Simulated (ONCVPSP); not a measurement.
**Pseudopotential generation for Cm: ONCV, PBE**

Aim: build the potential from the settings below, then test how well it stands in for the atom: other configurations, scattering, ghost states and the plane-wave cutoff that it needs.

The numbers are computed with ONCVPSP 4.0.1 (PBE, scalar-relativistic, spin-unpolarised reference atom).

### Step 1. Settings

The settings as typed:

```json
{
 "element": "curium (Cm, Z = 96)",
 "type": "optimised norm-conserving Vanderbilt (ONCV)",
 "frozen core": "[Xe] 4f14 5d10",
 "valence charge": "18",
 "reference configuration": "5f7 6s2 6p6 6d1 7s2",
 "partial waves": "6s+7s: rc 2.00 bohr, ncon 4, nbas 8, qcut 6.8 1/bohr, 3 projectors, debl 3.7 Ha; 6p: rc 2.30 bohr, ncon 5, nbas 8, qcut 7.5 1/bohr, 2 projectors, debl 1.4 Ha; 6d: rc 4.00 bohr, ncon 4, nbas 9, qcut 4.1 1/bohr, 2 projectors, debl 0.7 Ha; 5f: rc 1.65 bohr, ncon 4, nbas 8, qcut 10.3 1/bohr, 1 projector",
 "local potential": "polynomial inside 1.35 bohr (lpopt 5, dvloc0 1 Ha)",
 "core correction": "not asked for"
}
```

The outer shells as boxes (Hund's rule for the drawing; the calculation is spin-unpolarised):

```
[Xe] core
4f [↑↓][↑↓][↑↓][↑↓][↑↓][↑↓][↑↓]
5d [↑↓][↑↓][↑↓][↑↓][↑↓]
5f [↑ ][↑ ][↑ ][↑ ][↑ ][↑ ][↑ ]
6s [↑↓]
6p [↑↓][↑↓][↑↓]
6d [↑ ][  ][  ][  ][  ]
7s [↑↓]
```

An earlier all-electron run gives the scale for the radii.

All-electron outer shells of the reference configuration (PBE, scalar-relativistic, ld1.x):

| shell | level (eV) | outermost node (bohr) | outermost maximum (bohr) |
| --- | --- | --- | --- |
| 5d | -121.04 | 0.40 | 0.73 |
| 6s | -56.05 | 0.72 | 1.23 |
| 6p | -25.95 | 0.82 | 1.49 |
| 5f | -6.80 | 0.40 | 0.91 |
| 7s | -4.53 | 1.60 | 3.23 |
| 6d | -2.01 | 0.98 | 2.25 |
| 7p | -1.11 | 2.06 | 4.82 |

### Step 2. Generating the potential

Cm.dat reads:

```
# ATOM AND REFERENCE CONFIGURATION
# atsym  z   nc   nv     iexc    psfile
  Cm 96.00   13    5        4      upf
#
#   n    l    f
    1    0    2.00
    2    0    2.00
    2    1    6.00
    3    0    2.00
    3    1    6.00
    3    2   10.00
    4    0    2.00
    4    1    6.00
    4    2   10.00
    4    3   14.00
    5    0    2.00
    5    1    6.00
    5    2   10.00
    5    3    7.00
    6    0    2.00
    6    1    6.00
    6    2    1.00
    7    0    2.00
#
# PSEUDOPOTENTIAL AND OPTIMIZATION
# lmax
    3
#
#   l,   rc,      ep,       ncon, nbas, qcut
    0    2.00    0.00    4    8    6.80
    1    2.30    0.00    5    8    7.50
    2    4.00    0.00    4    9    4.10
    3    1.65    0.00    4    8   10.30
#
# LOCAL POTENTIAL
# lloc, lpopt,  rc(5),   dvloc0
    4    5    1.35    1.00
#
# VANDERBILT-KLEINMAN-BYLANDER PROJECTORs
# l, nproj, debl
    0    3    3.70
    1    2    1.40
    2    2    0.70
    3    1    1.30
#
# MODEL CORE CHARGE
# icmod, fcfact, rcfact
    0    0.00    0.00
#
# LOG DERIVATIVE ANALYSIS
# epsh1, epsh2, depsh
   -4.00    5.00    0.02
#
# OUTPUT GRID
# rlmax, drl
    6.00    0.01
#
# TEST CONFIGURATIONS
# ncnf
    4
# nvcnf
#   n    l    f
    5
    5    3    7.00
    6    0    2.00
    6    1    6.00
    6    2    1.00
    7    0    1.00
#
    5
    5    3    7.00
    6    0    2.00
    6    1    6.00
    6    2    1.00
    7    0    0.00
#
    5
    5    3    7.00
    6    0    2.00
    6    1    6.00
    6    2    0.00
    7    0    0.00
#
    5
    5    3    7.00
    6    0    1.00
    6    1    6.00
    6    2    1.00
    7    0    2.00
#
```

On the command line:

```bash
$ oncvpsp.x < Cm.dat > Cm.out
```

The output, Cm.out (without the consistency checks and plot data):

```text
ONCVPSP  (Optimized Norm-Conservinng Vanderbilt PSeudopotential)
scalar-relativistic version 4.0.1

#   n    l    f        energy (Ha)
    1    0    2.00    -4.7401446E+03
    2    0    2.00    -9.0109618E+02
    2    1    6.00    -7.3588666E+02
    3    0    2.00    -2.3071916E+02
    3    1    6.00    -1.8536744E+02
    3    2   10.00    -1.4883270E+02
    4    0    2.00    -6.0355105E+01
    4    1    6.00    -4.5581797E+01
    4    2   10.00    -3.1686437E+01
    4    3   14.00    -1.7283674E+01
    5    0    2.00    -1.3756149E+01
    5    1    6.00    -9.0951791E+00
    5    2   10.00    -4.4482646E+00
    5    3    7.00    -2.4988151E-01
    6    0    2.00    -2.0598901E+00
    6    1    6.00    -9.5364642E-01
    6    2    1.00    -7.3749538E-02
    7    0    2.00    -1.6635620E-01

Reference configufation results
  iterations    31
  all-electron total energy (Ha)   -3.12256561D+04

Begin loop to  construct optimized pseudo wave functions
and semi-local pseudopoentials for all angular momenta

   Wellstate for l =  0  n =  9
     eigenvalue =   3.5336
     asymptotic potential =   4.0336
     half-point radius =  3.6267

Calculating optimized projector #   1

 for l=   0

    Fraction of norm inside rc  0.927095
    Optimizing pswf for qcut=   6.81 a_B^-1,  ecut=  23.17 Ha
    Residual kinetic energy error=  3.53D-07 Ha

    Energy error per electron        Cutoff
         Ha          eV             Ha
         0.01000     0.27211       12.35
         0.00100     0.02721       15.65
         0.00010     0.00272       18.32
         0.00001     0.00027       20.37

Calculating optimized projector #   2

 for l=   0

    Fraction of norm inside rc  0.052962
    Optimizing pswf for qcut=   6.81 a_B^-1,  ecut=  23.17 Ha
    Residual kinetic energy error=  3.12D-07 Ha

    Energy error per electron        Cutoff
         Ha          eV             Ha
         0.01000     0.27211        9.93
         0.00100     0.02721       14.14
         0.00010     0.00272       17.45
         0.00001     0.00027       19.93

Calculating optimized projector #   3

 for l=   0

    Fraction of norm inside rc  0.119968
    Optimizing pswf for qcut=   6.81 a_B^-1,  ecut=  23.17 Ha
    Residual kinetic energy error=  1.89D-05 Ha

    Energy error per electron        Cutoff
         Ha          eV             Ha
         0.01000     0.27211       14.76
         0.00100     0.02721       18.61
         0.00010     0.00272       21.54
         0.00001     0.00027       24.96

   Wellstate for l =  1  n =  8
     eigenvalue =   0.4464
     asymptotic potential =   0.9464
     half-point radius =  7.6662

Calculating optimized projector #   1

 for l=   1

    Fraction of norm inside rc  0.865586
    Optimizing pswf for qcut=   7.50 a_B^-1,  ecut=  28.10 Ha
    Residual kinetic energy error=  1.30D-07 Ha

    Energy error per electron        Cutoff
         Ha          eV             Ha
         0.01000     0.27211       13.47
         0.00100     0.02721       18.01
         0.00010     0.00272       21.44
         0.00001     0.00027       24.03

Calculating optimized projector #   2

 for l=   1

    Fraction of norm inside rc  0.055320
    Optimizing pswf for qcut=   7.50 a_B^-1,  ecut=  28.10 Ha
    Residual kinetic energy error=  3.20D-08 Ha

    Energy error per electron        Cutoff
         Ha          eV             Ha
         0.01000     0.27211        9.39
         0.00100     0.02721       15.43
         0.00010     0.00272       19.37
         0.00001     0.00027       22.56

   Wellstate for l =  2  n =  8
     eigenvalue =   0.6263
     asymptotic potential =   1.1263
     half-point radius =  7.9736

Calculating optimized projector #   1

 for l=   2

    Fraction of norm inside rc  0.761847
    Optimizing pswf for qcut=   4.10 a_B^-1,  ecut=   8.40 Ha
    Residual kinetic energy error=  3.20D-08 Ha

    Energy error per electron        Cutoff
         Ha          eV             Ha
         0.01000     0.27211        3.57
         0.00100     0.02721        4.88
         0.00010     0.00272        5.98
         0.00001     0.00027        6.68

Calculating optimized projector #   2

 for l=   2

    Fraction of norm inside rc  0.258747
    Optimizing pswf for qcut=   4.10 a_B^-1,  ecut=   8.40 Ha
    Residual kinetic energy error=  3.09D-07 Ha

    Energy error per electron        Cutoff
         Ha          eV             Ha
         0.01000     0.27211        3.93
         0.00100     0.02721        5.29
         0.00010     0.00272        6.38
         0.00001     0.00027        7.20

Calculating optimized projector #   1

 for l=   3

    Fraction of norm inside rc  0.814687
    Optimizing pswf for qcut=  10.29 a_B^-1,  ecut=  52.95 Ha
    Residual kinetic energy error=  4.89D-06 Ha

    Energy error per electron        Cutoff
         Ha          eV             Ha
         0.01000     0.27211       36.89
         0.00100     0.02721       42.88
         0.00010     0.00272       47.37
         0.00001     0.00027       52.43

Construct Vanderbilt / Kleinmman-Bylander projectors

B matrix Hermiticity error, ll=   0
   1   2    2.1243E-04
   1   3    7.9401E-04
   2   3   -1.9751E-04

  Orthonormal projector coefficients  1.2496E+01  2.4135E+00  3.1046E-01

B matrix Hermiticity error, ll=   1
   1   2   -1.1464E-04

  Orthonormal projector coefficients  8.9367E+00  8.3579E-01

B matrix Hermiticity error, ll=   2
   1   2   -3.1067E-05

  Orthonormal projector coefficients  3.2141E+00 -7.3279E-01

Pseudoatom total energy  -94.706265

Diagnostic tests using Vanderbilt-Kleinman-Bylander pseudopotentials
  1 or more projectors used as specified by nproj input data

   l    rcore       rmatch      e in        delta e   norm test  slope test

   0   2.0061219   2.0670321  -2.0598901  -0.0000065   1.0001971   1.0001908
   0   2.0061219   2.0670321  -0.1663562   0.0000033   1.0000449   1.0000330
run_diag: lschvkbbe ERROR   3   2   0  60  3.53364380E+00  3.13027942E+00
   0   2.0061219   2.0670321   3.5336438  -0.4033644   0.0798103   0.1194500

   1   2.3020295   2.3719241  -0.9536464  -0.0000011   1.0001034   1.0001082
   1   2.3020295   2.3719241   0.4463536   0.0000090   1.0002631   1.0002631

   2   4.0153470   4.1372616  -0.0737495  -0.0000002   1.0000313   1.0000321
   2   4.0153470   4.1372616   0.6262505   0.0000027   1.0000409   1.0000409

   3   1.6566163   1.7069148  -0.2498815   0.0000000   1.0000008   1.0000030

 Testing for bound ghosts
   n   l    E NL Schr. Eq   E Basis Diag.   E Cutoff

   1   0       -2.059897       -2.059896     87.14
       0                       -1.642027     87.14  WARNING - GHOST(-)
   2   0       -0.166353       -0.127028     87.14

   2   1       -0.953647       -0.953643     57.33

   3   2       -0.073750       -0.073595     27.51

   4   3       -0.249881       -0.249058    108.10

 Testing for highly-localized positive-energy ghosts
       l    <radius>/rc     E Basis Diag.   E Cutoff

       1        0.938037        4.104027     57.33  WARNING - GHOST(+)

       2        0.366219        1.611701     27.51  WARNING - GHOST(+)

Test configuration 0

   n   l     f        eae           eps        diff
   1   0  2.0000-4740.14456048
   2   0  2.0000 -901.09617575
   2   1  6.0000 -735.88666350
   3   0  2.0000 -230.71916130
   3   1  6.0000 -185.36743884
   3   2 10.0000 -148.83270103
   4   0  2.0000  -60.35510509
   4   1  6.0000  -45.58179679
   4   2 10.0000  -31.68643659
   4   3 14.0000  -17.28367390
   5   0  2.0000  -13.75614870
   5   1  6.0000   -9.09517914
   5   2 10.0000   -4.44826456
   5   3  7.0000   -0.24988151   -0.24988149    2.21D-08
   6   0  2.0000   -2.05989006   -2.05989658   -6.52D-06
   6   1  6.0000   -0.95364642   -0.95364749   -1.07D-06
   6   2  1.0000   -0.07374954   -0.07374974   -2.06D-07
   7   0  2.0000   -0.16635620   -0.16635294    3.26D-06

    Total energies and differences
      AE_ref= -3.12256561D+04  AE_tst= -3.12256561D+04  dif=  0.00D+00
      PS_ref= -9.47062647D+01  PS_tst= -9.47062647D+01  dif= -3.41D-13
      PSP excitation error=  3.41D-13

Test configuration 1

   n   l     f        eae           eps        diff
   1   0  2.0000-4740.38169311
   2   0  2.0000 -901.33230017
   2   1  6.0000 -736.12279464
   3   0  2.0000 -230.95495246
   3   1  6.0000 -185.60323064
   3   2 10.0000 -149.06846491
   4   0  2.0000  -60.59098764
   4   1  6.0000  -45.81767896
   4   2 10.0000  -31.92229946
   4   3 14.0000  -17.51950372
   5   0  2.0000  -13.99198447
   5   1  6.0000   -9.33104959
   5   2 10.0000   -4.68413929
   5   3  7.0000   -0.48560175   -0.48617821   -5.76D-04
   6   0  2.0000   -2.29636862   -2.29680179   -4.33D-04
   6   1  6.0000   -1.18986085   -1.19001484   -1.54D-04
   6   2  1.0000   -0.28776700   -0.28770592    6.11D-05
   7   0  1.0000   -0.36333840   -0.36339368   -5.53D-05

    Total energies and differences
      AE_ref= -3.12256561D+04  AE_tst= -3.12253936D+04  dif=  2.62D-01
      PS_ref= -9.47062647D+01  PS_tst= -9.44436290D+01  dif=  2.63D-01
      PSP excitation error= -1.75D-04

Test configuration 2

   n   l     f        eae           eps        diff
   1   0  2.0000-4740.65808961
   2   0  2.0000 -901.60723908
   2   1  6.0000 -736.39774501
   3   0  2.0000 -231.22917734
   3   1  6.0000 -185.87745222
   3   2 10.0000 -149.34267322
   4   0  2.0000  -60.86531688
   4   1  6.0000  -46.09200579
   4   2 10.0000  -32.19659781
   4   3 14.0000  -17.79373307
   5   0  2.0000  -14.26617465
   5   1  6.0000   -9.60530148
   5   2 10.0000   -4.95844782
   5   3  7.0000   -0.75912381   -0.76044633   -1.32D-03
   6   0  2.0000   -2.57127841   -2.57223783   -9.59D-04
   6   1  6.0000   -1.46269050   -1.46305299   -3.62D-04
   6   2  1.0000   -0.53375787   -0.53343624    3.22D-04

    Total energies and differences
      AE_ref= -3.12256561D+04  AE_tst= -3.12249220D+04  dif=  7.34D-01
      PS_ref= -9.47062647D+01  PS_tst= -9.39716721D+01  dif=  7.35D-01
      PSP excitation error= -5.67D-04

Test configuration 3

psatom: WARNING lschvkbb convergence error n,l,iter=   3   2   3
ea(ii),et,emin,emax -7.374974E-02 -8.112472E-02 -8.112472E-02 -8.112472E-02
run_config: WARNING for fully non-local PS atom, stg. 1
 WARNING no output for configuration 4

Test configuration 4

psatom: WARNING lschvkbb convergence error n,l,iter=   2   0  40
ea(ii),et,emin,emax -3.387864E-01 -3.480791E-01 -3.480791E-01 -3.480791E-01
run_config: WARNING for fully non-local PS atom, stg. 1
 WARNING no output for configuration 5
```

Wall time 6.1 s (1 thread, shared host).

All-electron and pseudo partial waves u(r) = r·R(r), from the program's wave files:

| r (bohr) | 6p AE | 6p PS | 6d AE | 6d PS |
| --- | --- | --- | --- | --- |
| 0.200 | 0.2192 | 0.0033 | 0.1224 | 0.0022 |
| 0.400 | -0.1472 | 0.0391 | -0.0249 | 0.0165 |
| 0.600 | -0.4673 | 0.1547 | -0.2508 | 0.0521 |
| 0.800 | -0.0456 | 0.3601 | -0.1775 | 0.1120 |
| 1.000 | 0.4612 | 0.6033 | 0.0228 | 0.1932 |
| 1.200 | 0.7803 | 0.8029 | 0.2221 | 0.2870 |
| 1.400 | 0.9056 | 0.9026 | 0.3769 | 0.3822 |
| 1.600 | 0.8995 | 0.8979 | 0.4826 | 0.4675 |
| 1.800 | 0.8219 | 0.8220 | 0.5470 | 0.5344 |
| 2.000 | 0.7137 | 0.7137 | 0.5805 | 0.5784 |
| 2.200 | 0.5997 | 0.5997 | 0.5923 | 0.5997 |
| 2.400 | 0.4928 | 0.4928 | 0.5893 | 0.6015 |
| 2.600 | 0.3988 | 0.3987 | 0.5768 | 0.5891 |
| 2.800 | 0.3191 | 0.3190 | 0.5583 | 0.5678 |
| 3.000 | 0.2532 | 0.2532 | 0.5362 | 0.5421 |
| 3.200 | 0.1998 | 0.1997 | 0.5121 | 0.5150 |
| 3.400 | 0.1568 | 0.1568 | 0.4869 | 0.4879 |
| 3.600 | 0.1227 | 0.1226 | 0.4612 | 0.4614 |
| 3.800 | 0.0956 | 0.0956 | 0.4356 | 0.4356 |
| 4.000 | 0.0743 | 0.0743 | 0.4102 | 0.4102 |
| 4.200 | 0.0576 | 0.0576 | 0.3853 | 0.3853 |
| 4.400 | 0.0446 | 0.0446 | 0.3612 | 0.3611 |
| 4.600 | 0.0344 | 0.0344 | 0.3378 | 0.3378 |
| 4.800 | 0.0265 | 0.0265 | 0.3155 | 0.3155 |
| 5.000 | 0.0204 | 0.0204 | 0.2942 | 0.2942 |
| 5.200 | 0.0157 | 0.0157 | 0.2741 | 0.2740 |

### Step 3. Transferability, from the output's test configurations

2 tests gave no usable energy difference (5f7 6s2 6p6 6d0 7s0; 5f7 6s1 6p6 6d1 7s2).

Energies count from the reference configuration 5f7 6s2 6p6 6d1 7s2; the error is all-electron less pseudo.

```tsv
valence configuration	charge	ΔE all-electron (eV)	error AE − PS (meV)
5f7 6s2 6p6 6d1 7s1	+1	7.142	-4.8
5f7 6s2 6p6 6d1 7s0	+2	19.974	-15
```

### Step 4. Scattering by logarithmic derivatives

Taken from the files of the generation run. The phase is arctan(r·R′/R) of the radial function R, unwrapped, with energies in Ha. A pole is an energy at which the radial function vanishes at the test radius. The pseudo phase is shifted by a multiple of π to meet the all-electron one at the reference energy. Levels narrower than the energy grid can be missing from the poles. Where the grid stepped over a known ghost or core level, its pole and its step of π were put in at the level's energy. The last column is the largest difference on the grid between −0.5 and +0.5 Ha.

```tsv
channel	radius (bohr)	reference (Ha)	poles AE	poles PS	window around the reference with phases within 0.05 rad (Ha)	largest difference near zero (rad)
s	2.03	-0.17	-1.63	-1.64, -1.63	above -1.6	0.000
p	2.33	-0.95	-0.50, 4.71	-0.50, 3.81, 4.99	below 3.8	0.000
d	4.06	-0.07	0.05, 1.39, 3.61	0.05, 1.38, 1.66, 4.02	below 1.6	0.000
f	1.68	-0.25	0.39	0.40	below 1.9	0.004
```

Phases (rad) along the scan:

| E (Ha) | f AE | f PS | d AE | d PS |
| --- | --- | --- | --- | --- |
| -3.98 | 1.301 | 1.302 | 1.475 | 1.475 |
| -3.50 | 1.276 | 1.278 | 1.468 | 1.468 |
| -3.02 | 1.243 | 1.245 | 1.459 | 1.459 |
| -2.54 | 1.195 | 1.198 | 1.447 | 1.447 |
| -2.06 | 1.120 | 1.124 | 1.431 | 1.431 |
| -1.58 | 0.977 | 0.984 | 1.407 | 1.407 |
| -1.10 | 0.604 | 0.616 | 1.366 | 1.366 |
| -0.62 | -0.531 | -0.525 | 1.266 | 1.266 |
| -0.14 | -1.302 | -1.302 | -0.461 | -0.460 |
| 0.34 | -1.554 | -1.550 | -2.051 | -2.051 |
| 0.82 | -1.690 | -1.679 | -4.451 | -4.451 |
| 1.30 | -1.802 | -1.780 | -4.688 | -4.689 |
| 1.78 | -1.930 | -1.886 | -4.818 | -7.921 |
| 2.26 | -2.124 | -2.026 | -5.626 | -8.235 |
| 2.74 | -2.500 | -2.254 | -7.686 | -10.685 |
| 3.22 | -3.225 | -2.686 | -7.807 | -10.903 |
| 3.70 | -3.897 | -3.371 | -7.864 | -10.967 |
| 4.18 | -4.224 | -3.917 | -7.925 | -11.009 |
| 4.66 | -4.387 | -4.201 | -8.105 | -11.056 |

### Step 5. Convergence and ghost test

From the same output: the cutoffs (Ha) at which the residual kinetic energy of the hardest occupied pseudo-wave falls to 1 and 0.1 mHa per electron are 43 Ha and 47 Ha.

The program's own ghost test: GHOST(-) flagged for s at -44.7 eV; GHOST(+) flagged for p at 111.7 eV, d at 43.9 eV.

Cutoff (Ha) at which the first wave of each channel reaches a given error (Ha per electron):

| error | s | p | d | f |
| --- | --- | --- | --- | --- |
| 1.0e-02 | 12.3 | 13.5 | 3.6 | 36.9 |
| 3.2e-03 | 14.1 | 15.9 | 4.3 | 40.1 |
| 1.0e-03 | 15.7 | 18.0 | 4.9 | 42.9 |
| 3.2e-04 | 17.0 | 19.7 | 5.4 | 45.3 |
| 1.0e-04 | 18.3 | 21.4 | 6.0 | 47.4 |
| 3.2e-05 | 19.3 | 22.7 | 6.3 | 49.5 |
| 1.0e-05 | 20.4 | 24.0 | 6.7 | 52.4 |

### Step 6. What came out

```
                                                quantity                                                value
  cutoffs for 1 and 0.1 mHa per electron, occupied waves                                      43 Ha and 47 Ha
                                            bound ghosts                                       s at -44.68 eV
                                          GHOST(+) flags                              p at 112 eV, d at 44 eV
                            largest test error (AE − PS)  -15 meV, for 5f7 6s2 6p6 6d1 7s0 (2 tests unsolved)
largest phase difference near zero energy, channels read                                            0.004 rad
```

What this shows: A bound ghost (s) makes it unfit for use: electrons can fall into a state that the atom doesn't have. By total energies transferability is good where solved: the largest error is 15 meV on 20.0 eV, for 5f7 6s2 6p6 6d1 7s0. Atomic tests can pass in spite of a ghost, since they solve only for the levels asked. Of the tests 2 gave no usable energy difference, which is a warning in itself. The potential is hard: the looser tolerance needs 43 Ha. At the looser tolerance the 5f wave is the slowest; 6p needs 18 Ha. Near zero energy the phases of the channels with partial waves agree within 0.004 rad. The program also flags highly localised states, GHOST(+) (p, d). All of this concerns the isolated atom, not yet a solid.
